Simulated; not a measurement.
# Ge2Mo: what a guessed cell relaxes into, part 4 of 4

The task: take a trial cell of Ge2Mo to zero force and stress.

DFT PBE, scalar-relativistic, plane waves, PAW. Earlier steps stand in the parts before.

## Step 6: A run with other settings

Contents of input.yaml:

```yaml
crystal:
  lattice:
    - [4.4259690966, 0.0, 0.0]
    - [0.0, 4.4259690966, 0.0]
    - [0.0, 0.0, 5.4751791518]
  atoms:
    - { symbol: Ge, position: [0.5, 0.5, 0.7293603082] }
    - { symbol: Ge, position: [0.0, 0.0, 0.7293603082] }
    - { symbol: Ge, position: [0.0, 0.0, 0.2706396918] }
    - { symbol: Ge, position: [0.5, 0.5, 0.2706396918] }
    - { symbol: Mo, position: [0.5, 0.0, 0.9762013643] }
    - { symbol: Mo, position: [0.0, 0.5, 0.0237986357] }
basis:
  ecutwfc: 420
kpoints:
  mp_grid: { grid: [8, 8, 8] }
hamiltonian:
  xc: pbe
scf:
  occupations: { method: gaussian, width: 0.1 }
  max_iter: 80
output:
  forces: true
  eigenvalues: true
  stress: true
accuracy: "yes please"
```

Command:

```console
$ dft run input.yaml --threads 1 --pin off --max-ram 2560MiB --backend cpu --events-out ev --progress --plain --runs-dir out
```

What it wrote:

```text
Error: YAML parse error: error: line 26 column 1: unknown variant `yes please`, expected one of low, medium, high
  --> <input>:26:1
   |
24 |   eigenvalues: true
25 |   stress: true
26 | accuracy: "yes please"
   | ^ unknown variant `yes please`, expected one of low, medium, high
```

It took 0.05 s on 1 thread of AMD EPYC 7R43 (Zen 3), shared host; peak memory 0.03 GiB.

## Step 7: Reading the log

Nothing was computed: the input was turned down at the start. It says: «line 26 column 1: unknown variant `yes please`, expected one of low, medium, high»

Look at the input: accuracy is yes please. A value is not one that its key takes.

Remedy: delete accuracy (the default then holds).

## Step 8: Outcome

The summary covers parts 1 to 4. Changes of volume or cell count from the first structure of part 1.

| quantity | value |
| --- | --- |
| symmetry at the end (tolerance 0.05 Å) | space group P4/nmm (No. 129) |
| conventional cell | a = 4.426 Å, b = 4.426 Å, c = 5.475 Å, α = 90.00°, β = 90.00°, γ = 90.00° |
| volume | 17.88 Å³/atom |
| energy over the elements | +0.07 eV/atom |
| gap on the mesh | none (metal) |

**Reading.** The space group P4/nmm (No. 129) is kept, and the volume per atom shrinks by 15.3 % from the first guess. The formation energy is positive, so the separate elements lie lower. No finished test with a distortion of lower symmetry is shown, so the end may be a saddle point. Where forces pass 15 eV/Å atoms stand far too close, the PAW spheres overlap strongly and those numbers are rough. Other magnetic orders were not searched.
